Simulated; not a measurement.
# Pa2Ge (antifluorite): from the first guess to the electronic structure, part 2 of 2

Task: find the zero-pressure cell of Pa2Ge (antifluorite) and describe its electrons. The start comes from a prototype table, not from a measured structure.

DFT LDA, scalar-relativistic, plane waves, PAW. Earlier steps stand in the parts before.

## Step 6: The electronic structure

The input, input.yaml:

```yaml
crystal:
  lattice:
    - [0.0, 3.3062536059, 3.3062536059]
    - [3.3062536059, 0.0, 3.3062536059]
    - [3.3062536059, 3.3062536059, 0.0]
  atoms:
    - { symbol: Pa, position: [0.25, 0.25, 0.25], spin: 0.05 }
    - { symbol: Pa, position: [0.75, 0.75, 0.75], spin: 0.05 }
    - { symbol: Ge, position: [0.0, 0.0, 0.0] }
basis:
  ecutwfc: 420
  ecutrho_ratio: 4
kpoints:
  mp_grid: { grid: [8, 8, 8] }
  band_path:
    path:
      - [[0.0, 0.0, 0.0], [0.5, 0.0, 0.5], [0.625, 0.25, 0.625]]
      - [[0.375, 0.375, 0.75], [0.0, 0.0, 0.0], [0.5, 0.5, 0.5], [0.5, 0.25, 0.75], [0.5, 0.0, 0.5]]
    npoints: 14
hamiltonian:
  xc: lda
scf:
  occupations: { method: gaussian, width: 0.05 }
  lower_state_search: "off"
  n_extra_bands: 30
output:
  forces: true
  stress: true
  eigenvalues: true
  populations: true
  hubbard: { sites: [{ species: Pa, l: f }] }
  dos: { projected: true, de: 0.02, nscf_kmesh: { grid: [12, 12, 12] } }
  bader: false
magnetization:
  spin_polarized: true
checkpoint:
  read: start.run
  write: ck
  compress: false
  write_wavefunctions: false
  write_every: 100000
```

start.run is the folder with the converged state of an earlier run on this cell.

The log of the run:

```text
Warning: RAYON_NUM_THREADS=4 ignored (pool sized by the plan → 4); use --threads N
Pa: projections on atomic orbitals take those of the free atom [Xe 4f14 5d10] 5f2 6s2 6p6 6d1 7s2, of charge +0.00 (hamiltonian.pseudopotentials.projection_atoms); the dataset's partial waves leave at most 6.5e-5 of an orbital's norm unspanned inside its sphere
scf.n_extra_bands = 30 over 20 filled bands (N_el = 40.0): the run solves 50 bands
Engine: dft, aarch64-unknown-linux-gnu
Pseudopotentials: kind: paw
Pseudopotential: Pa, paw, valence charge 13, recommended cutoff 420 eV (normal), Pa.paw
Pseudopotential: Ge, paw, valence charge 14, recommended cutoff 420 eV (normal), Ge.paw
Functional definition: SPW92
  exchange = slater_x
  correlation = pw_c
Crystal: 3 atoms, lattice volume = 72.283 Å³
Basis set: ecut = 420 eV, 1411 PW (Γ)
Bands: 50, of which v1, the nominal top of the filled ones, is band 20 counted from 1 (19 counted from 0)
Symmetry: 48 space group operations
Space group: Fm-3m (ITA 225), of the structure as read, at distance tolerance 4.2e-5 Å
Magnetic group: BNS 225.116 (UNI 1618), of the structure as read, at distance tolerance 4.2e-5 Å
k-points: 29 of 512
Non-local potential: Pa, projectors of the file, l = 0: 3, l = 1: 2, l = 2: 2, l = 3: 3
Non-local potential: Ge, projectors of the file, l = 0: 2, l = 1: 2, l = 2: 3, l = 3: 1
PAW form: soft (Blöchl's): semilocal exchange-correlation on the pseudo side does not see the compensation charge
PAW frozen core: Pa, regenerated for the run's functional, and the local potential with it (the file was generated under x = pbe(κ = 0.804, μ = 0.2195149727645171), c = pbe(β = 0.06672455060314922))
PAW frozen core: Ge, regenerated for the run's functional, and the local potential with it (the file was generated under x = pbe(κ = 0.804, μ = 0.2195149727645171), c = pbe(β = 0.06672455060314922))
PAW one-centre angular grid: Pa, 590 points (default); XC on 64 Gauss nodes
PAW one-centre angular grid: Ge, 590 points (default); XC on 64 Gauss nodes
Initial density: read from a saved state, or passed on in memory by an earlier SCF of this step, an earlier step, the calling program or the single point that the run made first
Stability of the state it starts from, as read at its close in the collinear treatment: not read negative (Ritz values of 1 − χ₀K, real part plus size of imaginary part, from 0.47 to 0.58, by its mixing steps under the symmetry group of the SCF that read it); its run was given moments
Starting moments: Σ|m| = 0.1 μB on 2 of 3 sites; this step starts from the density that it was given
Initial wavefunctions: pseudopotential atomic-orbital guess
Functional: x = slater, c = lda
iter 1 solved again at ethr=7.57e-8 eV; its pass at ethr=3.10e-3 eV (dr2=3.03e-5 eV) is discarded
SCF iter   1: F=—  HF=-30772.849552 eV  |F-HF|=—  |Δ(HF+E_count)|=         —  Δρ=2.18e-7 (↑1.49e-7 ↓2.18e-7)  dr2=1.07e-10  dr2_m=7.97e-12  M=0.000 μB ∫|m|=0.000 μB  β_m=0.30  ethr=7.57e-8  ⟨swp⟩=3.3  Hψ=21422  notcnv=0
eigensolver tolerance schedule: the retry pair's looser diagonalisation over-reported the residual by 283260.32 of it (diagonalisation noise at an unbounded share of the residual, at the tolerance the schedule requests for it); recorded, not acted on — ethr = c·dr2/N_el stays at c = 1.0e-1
preconditioner: auto → Kerker (q_TF=auto, 2.472 Å⁻¹)  [metal: Δε(μ)=0.030 eV  Ē_g=19.777 eV  σ=0.050 eV  W_gap=0.33  n_scr=14 (ndim 8)  ℏωp=26.2 eV  f_vac=0.000  D(μ)=7.44/eV (n_scr^D=112)]
spin=Collinear: Kerker preconditioning applied to the charge; magnetization (m = ρ↑ − ρ↓) channel mixes plain (no charge-response kernel on spin).
SCF iter   2: F=-30772.849551 eV  HF=-30772.849551 eV  |F-HF|=4.73e-11  |Δ(HF+E_count)|=   1.61e-7  Δρ=2.18e-7 (↑2.18e-7 ↓8.77e-8)  dr2=6.05e-11  dr2_m=6.17e-12  M=0.000 μB ∫|m|=0.000 μB  ethr=1.00e-12  ⟨swp⟩=7.5  Hψ=9928  notcnv=0
WARN: the starting moments were not kept: the SCF closed with an absolute magnetisation of 1.5e-5 μB, where they sum to 0.1 μB in size (2 sites). That is at most 0.1 of that sum. Measured as dr2_m measures the in/out step, that magnetisation stands 2.7e-11 eV from none, at or under the dr2_threshold of 1.0e-7 eV: it is no larger than a step whose dr2_m would equal this threshold. The system may hold no moment; this SCF shows only that its start led to no more than that. This SCF took its magnetisation from a saved state (the deck's checkpoint.read, a session's seed or a resume), or from the single point or search that the run made first, and not from the starting moments. Where the run's atoms have moved since that state, how it is taken is a key of its own (checkpoint.density_extrapolation: follow_atoms, where typed, takes the whole of its magnetisation to them with its atoms, but for some exceptions; the density_extrapolation keyword of a session's seed is the same key). To be rid of a resumed run's state, run its deck in a fresh run directory. To be rid of the state of a single point that the run made first, give starting moments in the input or, where a deck that gives them still makes one, type scf.lower_state_search: off. To try another start, run it without that state.
SCF 1 converged in 2 iterations: F = -30772.849551 eV  dr2 = 6.05e-11
NSCF: frozen V_eff on 86 k-points
NSCF: frozen V_eff on 72 k-points
SCF converged after 2 iterations
Magnetization: 0.0000 μB (20.0000 up, 20.0000 down)
Absolute magnetization: 0.0000 μB (∫|ρ↑−ρ↓|, with the PAW one-centre terms)
Spin contamination: 0.0000 ħ² per cell (⟨S²⟩ above its minimum at these occupations)
Per-site moments (μB) at R_I (Å): [(5.2175611226421366e-6, 1.1811110908011129), (5.217561122661674e-6, 1.1811110908011129), (-9.281138706459985e-9, 1.1811110908011129)]
Free energy (F): -30772.849551 eV
Harris-Foulkes:  -30772.849551 eV  (|F-HF|=4.73e-11)
Internal energy: -30772.840252 eV  (E = F + TS)
E sigma→0 (E₀):  -30772.844902 eV
Entropy (-TS):   -0.009300 eV (-3.100 meV/atom)
Fermi energy:    16.494895 eV
--- Per-component energies (eV) ---
  E_band       = -12.776642
  E_kinetic    = 615.733880
  E_local      = -3167.462165  (includes V_loc(G=0)·N_el)
  E_nonlocal   = 812.413509
  E_hartree    = 1340.209192
  E_xc         = -546.090562
  E_vxc        = -426.729914  (∫ρ·V_xc dr)
  E_paw        = -26127.616952  (= ΣΔE_a)
  E_vpaw       = -527.150695  (= ΣTr[D̂ρ^β])
  E_aug_tail   = 0.000240  (compensation charges beyond the density's cutoff)
  E_ewald      = -3702.480115
  E_core_change = 2.452720  (= ΣΔE_core)
  E_smearing   = -0.009300  (= −TS)
  E_closure    = 0.000000  (closes the sum)
  Σ components = -30772.849551   (vs F -30772.849551, Δ=0.00e0)
--- Forces (eV/Å), atoms counted from 1 ---
  atom   1  Pa     0.00000000     0.00000000     0.00000000
  atom   2  Pa    -0.00000000     0.00000000     0.00000000
  atom   3  Ge     0.00000000     0.00000000    -0.00000000
  max |Σ_I F_I| component: 1.16e-18 eV/Å
--- Stress (GPa, compression-positive) ---
       -0.016672      -0.000000       0.000000
        0.000000      -0.016672       0.000000
       -0.000000       0.000000      -0.016672
  P = ⅓ Tr σ = -0.0167 GPa (-0.167 kbar)
--- Band table (eV; the first three rows and the last of 58) ---
  k-point 0 ↑: bands = ["-25.7340", "-25.3099", "-7.7368", "-7.7368", "-7.7368", "-7.6600", "-7.6600", "-2.6713", "-2.6713", "-2.6713", "-1.3224", "-1.3224", "-1.3224", "6.6796", "12.3660", "12.3660", "12.3660", "14.4857", "14.4857", "15.1228", "17.1039", "17.1039", "17.1039", "17.3336", "17.3336", "17.3336", "17.4351", "17.4351", "17.4351", "17.8760", "18.0188", "18.0188", "18.0188", "20.0311", "22.9641", "22.9641", "22.9641", "24.4967", "24.4967", "24.4967", "27.1035", "27.1035", "27.4075", "27.4075", "27.4075", "28.6690", "30.2163", "30.2163", "32.4223", "33.2695"]
  k-point 1 ↑: bands = ["-25.7177", "-25.3260", "-7.7351", "-7.7351", "-7.7307", "-7.6601", "-7.6601", "-2.6654", "-2.6354", "-2.6354", "-1.4406", "-1.3915", "-1.3915", "6.9243", "12.3531", "12.5194", "12.5194", "14.6952", "14.6952", "15.5041", "17.0688", "17.0688", "17.1381", "17.2622", "17.3064", "17.3064", "17.3799", "17.4547", "17.4547", "17.8423", "17.9838", "18.0543", "18.0543", "20.2433", "21.7064", "22.3234", "22.3234", "24.9143", "24.9143", "25.2276", "25.2276", "25.2491", "25.9243", "29.0365", "29.0365", "29.5002", "30.0854", "30.0854", "32.7588", "33.2751"]
  k-point 2 ↑: bands = ["-25.6712", "-25.3716", "-7.7311", "-7.7311", "-7.7170", "-7.6604", "-7.6604", "-2.6339", "-2.5276", "-2.5276", "-1.7241", "-1.5784", "-1.5784", "7.4832", "12.6038", "12.9454", "12.9454", "15.2525", "15.2525", "16.1666", "16.8722", "16.8722", "16.9274", "17.2188", "17.2188", "17.2356", "17.3612", "17.6005", "17.6005", "17.7432", "17.8845", "18.1854", "18.1854", "20.2829", "20.9876", "21.2060", "21.2060", "23.1064", "23.1992", "23.1992", "25.6243", "25.6243", "26.2414", "29.7011", "29.7011", "30.3539", "30.3539", "30.4108", "33.4864", "33.5111"]
  k-point 28 ↓: bands = ["-25.5183", "-25.5183", "-7.7160", "-7.7077", "-7.7077", "-7.6635", "-7.6602", "-3.4039", "-3.2242", "-2.1577", "-2.1577", "-0.9495", "-0.9449", "8.1864", "13.4992", "13.4992", "13.8960", "15.7236", "16.1836", "16.6039", "16.6039", "16.7867", "16.7867", "17.1420", "17.3750", "17.3750", "17.4302", "17.4779", "17.6969", "18.2364", "18.2364", "18.3024", "18.3274", "18.4123", "19.3159", "19.3159", "20.2375", "21.2115", "21.6877", "25.0717", "25.0717", "26.7414", "27.8407", "28.2080", "28.2080", "28.8129", "29.0478", "29.6984", "29.6984", "32.9750"]
--- Löwdin populations: 3 sites ---
  site symbol       q [e]    m [muB]
     0     Pa     13.1731     0.0000
     1     Pa     13.1731     0.0000
     2     Ge     13.5820    -0.0000
  spilling = 0.001797 (of n_electrons = 40.000000)
--- Occupation matrices: 2 shells (Löwdin-built; ε = 2.00e-2, provisional) ---
  Pa0 f_5F: site group Td (-43m)
  Pa0 f_5F up     Tr n = 0.8499  λ = 0.109 0.109 0.109 0.121 0.134 0.134 0.134  [7× z3 0.14 (T1 0.43) T1(0.43)]
  Pa0 f_5F dn     Tr n = 0.8499  λ = 0.109 0.109 0.109 0.121 0.134 0.134 0.134  [7× z3 0.14 (T1 0.43) T1(0.43)]
  Pa1 f_5F: site group Td (-43m)
  Pa1 f_5F up     Tr n = 0.8499  λ = 0.109 0.109 0.109 0.121 0.134 0.134 0.134  [7× z3 0.14 (T1 0.43) T1(0.43)]
  Pa1 f_5F dn     Tr n = 0.8499  λ = 0.109 0.109 0.109 0.121 0.134 0.134 0.134  [7× z3 0.14 (T1 0.43) T1(0.43)]
  Tr n, λ and their labels are of the run-group-symmetrised matrices; stabiliser: 96 of 96 elements of G0×{1,Θ} (closed), max defect 2.8e-6 at τ = 4.2e-3
```

It took 20 s on 4 threads of an Arm CPU, shared host; peak memory 0.6 GiB.

Read off: volume 24.094 Å³/atom, pressure -0.02 GPa, a metal on this mesh, no moment left.

Levels next to the Fermi level at the named points, in eV from the Fermi level:

```csv
point,filled,empty
Γ ↑,-2.01 -2.01 -1.37,0.61 0.61 0.61
X ↑,-0.95 -0.81 -0.29,0.56 0.75 0.75
U ↑,-1.49 -0.39 -0.18,0.04 0.44 0.45
K ↑,-1.49 -0.39 -0.18,0.04 0.44 0.45
L ↑,-0.63 -0.49 -0.49,0.09 0.21 0.21
W ↑,-2.60 -0.77 -0.31,0.11 0.11 0.29
Γ ↓,-2.01 -2.01 -1.37,0.61 0.61 0.61
X ↓,-0.95 -0.81 -0.29,0.56 0.75 0.75
U ↓,-1.49 -0.39 -0.18,0.04 0.44 0.45
K ↓,-1.49 -0.39 -0.18,0.04 0.44 0.45
L ↓,-0.63 -0.49 -0.49,0.09 0.21 0.21
W ↓,-2.60 -0.77 -0.31,0.11 0.11 0.29
```

Bands that cross the Fermi level on the path (counted from 0), with the number of crossings: 18 ↑: 2, 19 ↑: 4, 20 ↑: 5, 18 ↓: 2, 19 ↓: 4, 20 ↓: 5.

The density of states, summed over windows 1 eV wide (Fermi level at zero):

```
from  to    up  down  Pa 5f  Pa 6d  Ge 4p
  -7  -6  0.00  0.00   0.00   0.00   0.00
  -6  -5  0.00  0.00   0.00   0.00   0.00
  -5  -4  0.28  0.28   0.01   0.26   0.16
  -4  -3  0.89  0.89   0.11   0.79   0.55
  -3  -2  1.67  1.67   0.53   1.35   1.09
  -2  -1  0.94  0.94   0.40   1.23   0.15
  -1   0  2.05  2.05   2.01   1.74   0.12
   0   1  6.61  6.61  11.00   1.65   0.14
   1   2  5.83  5.83  10.36   0.90   0.24
   2   3  2.02  2.02   2.04   1.56   0.28
   3   4  1.35  1.35   0.63   1.73   0.15
   4   5  1.62  1.62   0.36   2.00   0.19
   5   6  1.14  1.14   0.13   1.44   0.17
```

Below -7 eV the file holds 2.0 more states, down to its end at -10 eV.

How the shells are filled (orbitals counted by the eigenvalues of the occupation matrices):

```
         shell  channel  electrons  over 0.8  0.2 to 0.8  under 0.2
Pa 5f (atom 1)       up       0.85         0           0          7
Pa 5f (atom 1)     down       0.85         0           0          7
```

## Step 7: What came out

What follows sums up all 2 parts. Changes of volume or cell count from the first structure of part 1.

| quantity | value |
| --- | --- |
| space group | Fm-3m (No. 225) |
| conventional cell | a = 6.613 Å, b = 6.613 Å, c = 6.613 Å, α = 90.00°, β = 90.00°, γ = 90.00° |
| volume | 24.094 Å³/atom |
| pressure | -0.02 GPa |
| gap | none (metal) |
| states at the Fermi level | 7.5 per eV per cell |

**Reading.** From the first run shown, the volume went from 25.17 to 24.09 Å³/atom (-4.3 %) in 3 runs, where the pressure is zero within 0.02 GPa. There is no gap at this level of theory; the largest share of the states at the Fermi level is Pa 5f (65 % of the projected weight, then Pa 6d with 29 %). Spin–orbit coupling is left out, though the cell holds Pa; in elements this heavy it can shift levels and gaps by tenths of an eV. A run loses the moments it was seeded with; other starts can end magnetic.
